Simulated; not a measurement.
# RbTe4: one candidate of a structure search, part 2 of 2

Where does this trial cell of RbTe4 go when cell and atoms are let free?

DFT PBE+D3(BJ), scalar-relativistic, plane waves, PAW.

### Step 4. Relaxation on the finer mesh

The end of the coarse run is made exact in the group found at a tolerance of 0.06 Å and reduced to its primitive cell.

input.yaml reads:

```yaml
crystal:
  lattice:
    - [4.3757280971, 0.0, 0.0]
    - [0.0, 4.3757280971, 0.0]
    - [0.0, 0.0, 9.5968026913]
  atoms:
    - { symbol: Rb, position: [0.5, 0.5, 0.0] }
    - { symbol: Te, position: [0.5, 0.0, 0.688686617] }
    - { symbol: Te, position: [0.0, 0.5, 0.688686617] }
    - { symbol: Te, position: [0.5, 0.0, 0.311313383] }
    - { symbol: Te, position: [0.0, 0.5, 0.311313383] }
basis:
  ecutwfc: 420
kpoints:
  mp_grid: { grid: [8, 8, 4] }
hamiltonian:
  xc: pbe
  dispersion: d3bj
scf:
  occupations: { method: gaussian, width: 0.1 }
output:
  forces: true
  stress: true
  eigenvalues: true
  write_density: true
  write_potential: true
  elf: true
  volumetric_format: npy
relax:
  adjacent_minimum: "off"
  f_tol: 0.01
  max_steps: 80
  cell: { stress_tol: 0.05 }
```

The run is started by

```bash
$ dft run input.yaml --threads 1 --pin off --max-ram 2048MiB --backend cpu --events-out ev --progress --plain --runs-dir out
```

What it wrote, cut to the lines that bear on the results:

```text
Warning: RAYON_NUM_THREADS=1 ignored (pool sized by the plan → 1); use --threads N
[...]
Pseudopotentials: kind: paw
Pseudopotential: Rb, paw, valence charge 9, recommended cutoff 420 eV (normal), Rb.paw
Pseudopotential: Te, paw, valence charge 16, recommended cutoff 420 eV (normal), Te.paw
Functional definition: PBE
[...]
Crystal: 5 atoms, lattice volume = 183.750 Å³
Basis set: ecut = 420 eV, 3609 PW (Γ), exchange–correlation on 60×60×144 points (8 copies of the dense FFT grid, shifted against one another)
Bands: 44, of which v1, the nominal top of the filled ones, is band 37 counted from 1 (36 counted from 0)
Symmetry: 16 space group operations
Space group: P4/mmm (ITA 123), of the structure as read, at distance tolerance 5.7e-5 Å
k-points: 45 of 256
[...]
SCF iter   1: F=—  HF=-31190.358265 eV  |F-HF|=—  |Δ(HF+E_count)|=         —  Δρ=3.34e-3  dr2=3.48e-2  ethr=1.77e-3  ⟨swp⟩=8.9  Hψ=8565  notcnv=0  defer=1
[...]
  atom   5  Te     0.00000000     0.00000000     0.00054462
[...]
--- Stress (GPa, compression-positive) ---
        0.008381       0.000000       0.000000
        0.000000       0.008381       0.000000
        0.000000       0.000000       0.045504
  P = ⅓ Tr σ = 0.0208 GPa (0.208 kbar)
--- Band table (eV; the first three rows and the last of 45) ---
[...]
--- Relaxed structure (3 steps of the walk, 3 accepted, 1 SCFs on fresh bases) ---
  F+E_penalty+E_count = -31190.36026520 eV   max|allowed force component| = 5.446e-4 eV/Å   (the final SCF, on the basis selected at the relaxed cell)
  cell:  # Å, volume = 184.3512 Å³
    - [4.348095111181413, 0.0, 0.0]
    - [0.0, 4.348095111181413, 0.0]
    - [0.0, 0.0, 9.750970717164641]
  atoms:
    - { symbol: Rb, position: [0.5, 0.5, 0.0] }
    - { symbol: Te, position: [0.5, -6.877176715114995e-37, 0.6892188900071605] }
    - { symbol: Te, position: [-5.089110769185097e-36, 0.5, 0.6892188900071605] }
    - { symbol: Te, position: [0.5, 1.375435343022999e-36, 0.3107811099928392] }
    - { symbol: Te, position: [-4.401393097673597e-36, 0.5, 0.3107811099928392] }
```

It took 89 s on 1 thread of AMD EPYC 7R13 (Zen 3), shared host; peak memory 0.6 GiB.

Relaxation path:

```
step  E - E(step 1) (eV/cell)  largest force component (eV/Å)  pressure (GPa)  volume (Å³)
   1                   0.0000                          0.0299           -0.20       183.75
   2                  -0.0127                          0.0285            0.34       183.02
   3                  -0.0150                          0.0006            0.02       184.35
   4                  -0.0150                          0.0005            0.02       184.35
```

Step 1 is the start. Step 4 repeats the geometry before it on a plane-wave basis chosen anew for that cell, so its energy need not be comparable with the rows above.

|  | before | after | change |
| --- | --- | --- | --- |
| a (Å) | 4.376 | 4.348 | -0.6 % |
| b (Å) | 4.376 | 4.348 | -0.6 % |
| c (Å) | 9.597 | 9.751 | +1.6 % |
| volume (Å³/atom) | 36.75 | 36.87 | +0.3 % |
| shortest distance (Å) | 3.094 | 3.075 | -0.6 % |
| space group (0.01 Å) | P4/mmm | P4/mmm | same |

The run keeps the 16 symmetry operations of the start, so it could not have lowered the symmetry.

Density in a lattice plane of the grid's cell (edges 4.35 and 9.75 Å, at 0.500 of the third edge), which holds Rb and Te.

Ten even steps from '0' (0.01 e/Å³) to '9' (16.38 e/Å³):
```
0000111000
0000000000
0000000000
0000000000
2100000001
9400000004
6200000002
0000000000
0000000000
0000000000
0000000000
0000000000
6200000002
9400000004
2100000001
0000000000
0000000000
0000000000
0000111000
0000101000
```
Columns run along the first of these edges and rows up along the second, over one cell in 10 and 20 even steps from the bottom left corner. Atoms in the plane (fractional): Rb at (0.50, 0.00), Te at (1.00, 0.69), Te at (1.00, 0.31).

ELF in the same plane.

Ten even steps from ' ' (0.00) to '@' (0.87):
```
    --@@@@##@@@@--  
++..  --%%@@%%--  ..
@@%%--    ..    --%%
##%%##--      --##%%
::==**++..  ..++**==
    ++++..  ..++++  
  ::++++..  ..++++::
****##==..  ..==##**
%%##++..      ..++##
::::..          ..::
%%##++..      ..++##
****##==..  ..==##**
  ::++++..  ..++++::
    ++++..  ..++++  
::==**++..  ..++**==
##%%##--      --##%%
@@%%--    ..    --%%
++..  --%%@@%%--  ..
    --@@@@##@@@@--  
    ++@@**  **@@++  
```
Columns run along the first of these edges and rows up along the second, over one cell in 10 and 20 even steps from the bottom left corner. Atoms in the plane (fractional): Rb at (0.50, 0.00), Te at (1.00, 0.69), Te at (1.00, 0.31).

Both are smooth fields of the valence electrons: close to the nuclei they are not physical.

Maxima of ELF outside the ion cores: 0.85 beside Te, off the lines to its neighbours, 1.4 Å from Te.

### Step 5. Changed: pseudopotentials.kind nc, pseudopotentials.accuracy standard, ecutwfc left out

input.yaml reads:

```yaml
crystal:
  lattice:
    - [4.3480951112, 0.0, 0.0]
    - [0.0, 4.3480951112, 0.0]
    - [0.0, 0.0, 9.7509707172]
  atoms:
    - { symbol: Rb, position: [0.5, 0.5, 0.0] }
    - { symbol: Te, position: [0.5, 0.0, 0.68921889] }
    - { symbol: Te, position: [0.0, 0.5, 0.68921889] }
    - { symbol: Te, position: [0.5, 0.0, 0.31078111] }
    - { symbol: Te, position: [0.0, 0.5, 0.31078111] }
kpoints:
  mp_grid: { grid: [8, 8, 4] }
hamiltonian:
  xc: pbe
  dispersion: d3bj
  pseudopotentials: { kind: nc, accuracy: standard }
scf:
  occupations: { method: gaussian, width: 0.1 }
output:
  forces: true
  eigenvalues: true
  stress: true
```

The run is started by

```bash
$ dft run input.yaml --threads 1 --pin off --max-ram 2048MiB --backend cpu --events-out ev --progress --plain --runs-dir out
```

What it wrote, cut to the lines that bear on the results:

```text
Warning: RAYON_NUM_THREADS=1 ignored (pool sized by the plan → 1); use --threads N
[...]
Pseudopotentials: kind: nc
Pseudopotential: Rb, nc, valence charge 9, recommended cutoff 630 eV (normal), Rb.nc.paw (PseudoDojo's, or run here from an input of PseudoDojo's; its table is named by hamiltonian.pseudopotentials.accuracy)
Pseudopotential: Te, nc, valence charge 16, recommended cutoff 1120 eV (normal), Te.nc.paw (PseudoDojo's, or run here from an input of PseudoDojo's; its table is named by hamiltonian.pseudopotentials.accuracy)
[... 1 set-up line as earlier in the session ...]
[...]
Crystal: 5 atoms, lattice volume = 184.351 Å³
Basis set: ecut = 1120 eV, 15697 PW (Γ), exchange–correlation on 96×96×216 points (8 copies of the dense FFT grid, shifted against one another)
Bands: 44, of which v1, the nominal top of the filled ones, is band 37 counted from 1 (36 counted from 0)
[... 1 set-up line as earlier in the session ...]
[...]
SCF iter   8: F=-12143.441258 eV  HF=-12143.441258 eV  |F-HF|=5.10e-9  |Δ(HF+E_count)|=   6.45e-9  Δρ=2.53e-6  dr2=1.02e-8  ethr=1.37e-10  ⟨swp⟩=16.3  Hψ=11742  notcnv=0
[...]
SCF converged after 8 iterations
Free energy (F): -12143.441258 eV
[...]
E sigma→0 (E₀):  -12143.438497 eV
Entropy (-TS):   -0.005522 eV (-1.104 meV/atom)
Fermi energy:    7.545474 eV
[...]
--- Forces (eV/Å), atoms counted from 1 ---
  atom   1  Rb     0.00000000    -0.00000000     0.00000000
  atom   2  Te     0.00000000     0.00000000    -0.00074894
  atom   3  Te     0.00000000     0.00000000    -0.00074894
  atom   4  Te    -0.00000000     0.00000000     0.00074894
  atom   5  Te    -0.00000000     0.00000000     0.00074894
[...]
--- Stress (GPa, compression-positive) ---
       -0.053534      -0.000000      -0.000000
       -0.000000      -0.053534       0.000000
       -0.000000       0.000000       0.030263
  P = ⅓ Tr σ = -0.0256 GPa (-0.256 kbar)
--- Band table (eV; the first three rows and the last of 45) ---
[...]
```

Run time: 88 s. Hardware: 1 thread of AMD EPYC 7R13 (Zen 3), shared host; peak memory 1.2 GiB.

```
    run     ending   energy change  pressure (GPa)  gap (eV)  force (eV/Å)  cycles  time
 step 4  converged               -             0.0      0.00          0.00       -  89 s
variant  converged  not comparable             0.0      0.00          0.00       8  88 s
```

Total energies don't compare across a change of potentials; pressure, gap, moments and forces, where computed, barely move.

### Step 6. Relaxing again on a mesh for the new cell

input.yaml reads:

```yaml
crystal:
  lattice:
    - [4.3480951112, 0.0, 0.0]
    - [0.0, 4.3480951112, 0.0]
    - [0.0, 0.0, 9.7509707172]
  atoms:
    - { symbol: Rb, position: [0.5, 0.5, 0.0] }
    - { symbol: Te, position: [0.5, 0.0, 0.68921889] }
    - { symbol: Te, position: [0.0, 0.5, 0.68921889] }
    - { symbol: Te, position: [0.5, 0.0, 0.31078111] }
    - { symbol: Te, position: [0.0, 0.5, 0.31078111] }
basis:
  ecutwfc: 420
kpoints:
  mp_grid: { grid: [10, 10, 4] }
hamiltonian:
  xc: pbe
  dispersion: d3bj
scf:
  occupations: { method: gaussian, width: 0.1 }
output:
  forces: true
  stress: true
  eigenvalues: true
relax:
  adjacent_minimum: "off"
  f_tol: 0.01
  max_steps: 80
  cell: { stress_tol: 0.05 }
```

The run is started by

```bash
$ dft run input.yaml --threads 1 --pin off --max-ram 2048MiB --backend cpu --events-out ev --progress --plain --runs-dir out
```

What it wrote, cut to the lines that bear on the results:

```text
Warning: RAYON_NUM_THREADS=1 ignored (pool sized by the plan → 1); use --threads N
[...]
[... 4 set-up lines as earlier in the session ...]
[...]
Crystal: 5 atoms, lattice volume = 184.351 Å³
Basis set: ecut = 420 eV, 3577 PW (Γ), exchange–correlation on 60×60×144 points (8 copies of the dense FFT grid, shifted against one another)
Bands: 44, of which v1, the nominal top of the filled ones, is band 37 counted from 1 (36 counted from 0)
[... 2 set-up lines as earlier in the session ...]
k-points: 63 of 400
[...]
SCF iter   1: F=—  HF=-31190.333504 eV  |F-HF|=—  |Δ(HF+E_count)|=         —  Δρ=3.33e-3  dr2=3.55e-2  ethr=1.77e-3  ⟨swp⟩=8.8  Hψ=11949  notcnv=0
[...]
       -0.024305       0.000000       0.000000
        0.000000      -0.024305       0.000000
        0.000000       0.000000       0.037550
  P = ⅓ Tr σ = -0.0037 GPa (-0.037 kbar)
--- Band table (eV; the first three rows and the last of 63) ---
[...]
--- Relaxed structure (3 steps of the walk, 3 accepted, 1 SCFs on fresh bases) ---
  F+E_penalty+E_count = -31190.32210737 eV   max|allowed force component| = 1.024e-3 eV/Å   (the final SCF, on the basis selected at the relaxed cell)
  cell:  # Å, volume = 185.4967 Å³
    - [4.355857494645224, 5.8855113922356735e-34, 2.341559903512513e-33]
    - [5.8855113922356735e-34, 4.355857494645224, 8.736305972849828e-34]
    - [5.251145954215062e-33, 1.9591904394715007e-33, 9.776621357467633]
  atoms:
    - { symbol: Rb, position: [0.5, 0.5, -3.0861189366479225e-36] }
    - { symbol: Te, position: [0.5, 4.207896562462562e-35, 0.6902384164736687] }
    - { symbol: Te, position: [1.4589220318537973e-34, 0.5, 0.6902384164736687] }
    - { symbol: Te, position: [0.5, 4.20789656246256e-35, 0.3097615835263314] }
    - { symbol: Te, position: [-2.084569810219938e-34, 0.5, 0.3097615835263314] }
```

Wall time 1.7 min (1 thread of AMD EPYC 7R13 (Zen 3), shared host); peak memory 0.67 GiB.

Step by step:

```
step  E - E(step 1) (eV/cell)  largest force component (eV/Å)  pressure (GPa)  volume (Å³)
   1                   0.0000                          0.0175            0.21       184.35
   2                  -0.0006                          0.0049           -0.09       185.83
   3                  -0.0010                          0.0010            0.00       185.50
   4                  -0.0011                          0.0010            0.00       185.50
```

Step 1 is the start. Step 4 repeats the geometry before it on a plane-wave basis chosen anew for that cell, so its energy need not be comparable with the rows above.

|  | before | after | change |
| --- | --- | --- | --- |
| a (Å) | 4.348 | 4.356 | +0.2 % |
| b (Å) | 4.348 | 4.356 | +0.2 % |
| c (Å) | 9.751 | 9.777 | +0.3 % |
| volume (Å³/atom) | 36.87 | 37.10 | +0.6 % |
| shortest distance (Å) | 3.075 | 3.080 | +0.2 % |
| space group (0.01 Å) | P4/mmm | P4/mmm | same |

The run keeps the 16 symmetry operations of the start, so it could not have lowered the symmetry.

### Step 7. Variant: occupations.method cold, occupations.width 0.001, n_extra_bands 8

input.yaml reads:

```yaml
crystal:
  lattice:
    - [4.3558574946, 0.0, 0.0]
    - [0.0, 4.3558574946, 0.0]
    - [0.0, 0.0, 9.7766213575]
  atoms:
    - { symbol: Rb, position: [0.5, 0.5, 0.0] }
    - { symbol: Te, position: [0.5, 0.0, 0.6902384165] }
    - { symbol: Te, position: [0.0, 0.5, 0.6902384165] }
    - { symbol: Te, position: [0.5, 0.0, 0.3097615835] }
    - { symbol: Te, position: [0.0, 0.5, 0.3097615835] }
basis:
  ecutwfc: 420
kpoints:
  mp_grid: { grid: [10, 10, 4] }
hamiltonian:
  xc: pbe
  dispersion: d3bj
scf:
  occupations: { method: cold, width: 0.001 }
  n_extra_bands: 8
output:
  forces: true
  eigenvalues: true
  stress: true
```

The run is started by

```bash
$ dft run input.yaml --threads 1 --pin off --max-ram 2048MiB --backend cpu --events-out ev --progress --plain --runs-dir out
```

What it wrote, cut to the lines that bear on the results:

```text
Warning: RAYON_NUM_THREADS=1 ignored (pool sized by the plan → 1); use --threads N
scf.n_extra_bands = 8 over 37 filled bands (N_el = 73.0): the run solves 45 bands
[...]
[... 4 set-up lines as earlier in the session ...]
[...]
Crystal: 5 atoms, lattice volume = 185.497 Å³
Basis set: ecut = 420 eV, 3601 PW (Γ), exchange–correlation on 60×60×144 points (8 copies of the dense FFT grid, shifted against one another)
Bands: 45, of which v1, the nominal top of the filled ones, is band 37 counted from 1 (36 counted from 0)
[... 2 set-up lines as earlier in the session ...]
k-points: 63 of 400
[...]
SCF converged after 12 iterations
Stability not checked: this state was not tested for a lower state beside it, because cold or Methfessel-Paxton smearing, or corrected tetrahedra, fill the levels in a way that the test cannot read (fill_not_monotonic; see scf.lower_state_search)
Free energy (F): -31190.313359 eV
[...]
E sigma→0 (E₀):  -31190.313358 eV
Entropy (-TS):   -0.000005 eV (-0.001 meV/atom)
Fermi energy:    7.351614 eV
[...]
--- Forces (eV/Å), atoms counted from 1 ---
  atom   1  Rb    -0.00000000    -0.00000000     0.00000000
  atom   2  Te     0.00000000     0.00000000    -0.01212322
  atom   3  Te     0.00000000     0.00000000    -0.01212322
  atom   4  Te     0.00000000     0.00000000     0.01212322
  atom   5  Te     0.00000000     0.00000000     0.01212322
[...]
--- Stress (GPa, compression-positive) ---
        0.056816       0.000000       0.000000
        0.000000       0.056816       0.000000
        0.000000       0.000000      -0.039864
  P = ⅓ Tr σ = 0.0246 GPa (0.246 kbar)
--- Band table (eV; the first three rows and the last of 63) ---
[...]
```

Wall time 32 s (1 thread of AMD EPYC 7R13 (Zen 3), shared host); peak memory 0.65 GiB.

```
    run     ending        energy change  pressure (GPa)  gap (eV)  force (eV/Å)  cycles     time
 step 6  converged                    0             0.0      0.00          0.00       -  1.7 min
variant  converged  +0.1 meV/atom (σ→0)             0.0      0.00          0.01      12     32 s
```

Changing the smearing and band count leaves the energy as it was (+0.1 meV/atom).

### Step 8. Summary of results

This closing draws on all 2 parts. Changes of volume or cell count from the first structure of part 1.

| quantity | value |
| --- | --- |
| symmetry at the end (tolerance 0.05 Å) | space group P4/mmm (No. 123) |
| conventional cell | a = 4.356 Å, b = 4.356 Å, c = 9.777 Å, α = 90.00°, β = 90.00°, γ = 90.00° |
| volume | 37.10 Å³/atom |
| energy over the elements | -0.26 eV/atom |
| gap on the mesh | none (metal) |

**Reading.** The space group P4/mmm (No. 123) is kept, and the volume per atom grows by 8.2 % from the first guess. A negative formation energy is needed for stability but isn't enough; other structures and compounds were not set against it here. No finished test with a distortion of lower symmetry is shown, so the end may be a saddle point. The runs treat Te without spin-orbit coupling.
